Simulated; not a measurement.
# LaF2: the cost of one run

Method: DFT PBE, scalar-relativistic, plane waves, PAW.

## Step 1: The starting structure

Symmetry: I4/mmm, No. 139, tetragonal system. Conventional cell: a = 4.071 Å, b = 4.071 Å, c = 7.151 Å, α = 90.00°, β = 90.00°, γ = 90.00°. La (site symmetry 4/mmm) is surrounded by 8 F at 2.71 Å. F (site symmetry -4m2) has 4 La at 2.71 Å as nearest neighbours.

As a file:

```
CELL_PARAMETERS angstrom
-2.03568 2.03568 3.57536
2.03568 -2.03568 3.57536
2.03568 2.03568 -3.57536
ATOMIC_POSITIONS crystal
La 0.50000 0.50000 0.00000
F 0.75000 0.25000 0.50000
F 0.25000 0.75000 0.50000
```

The cell is invented: random cell by space group and Wyckoff sites (I4/mmm, No. 139). The dimensions are guesses.

## Step 2: A first look at the guess

File input.yaml:

```yaml
crystal:
  lattice:
    - [-2.03568119, 2.03568119, 3.57536285]
    - [2.03568119, -2.03568119, 3.57536285]
    - [2.03568119, 2.03568119, -3.57536285]
  atoms:
    - { symbol: La, position: [0.5, 0.5, 0.0] }
    - { symbol: F, position: [0.75, 0.25, 0.5] }
    - { symbol: F, position: [0.25, 0.75, 0.5] }
basis:
  ecutwfc: 420
kpoints:
  mp_grid: { grid: [6, 6, 6] }
hamiltonian:
  xc: pbe
scf:
  occupations: { method: gaussian, width: 0.1 }
  lower_state_search: "off"
output:
  forces: true
  stress: true
  eigenvalues: true
```

Run with:

```sh
dft run input.yaml --threads 1 --pin off --max-ram 2560MiB --backend cpu --events-out ev --progress --plain --runs-dir out
```

What time and memory should one allow on 1 thread of Intel Xeon at 2.70GHz, shared host?

About 2.6 s, with a peak of 0.36 GiB.
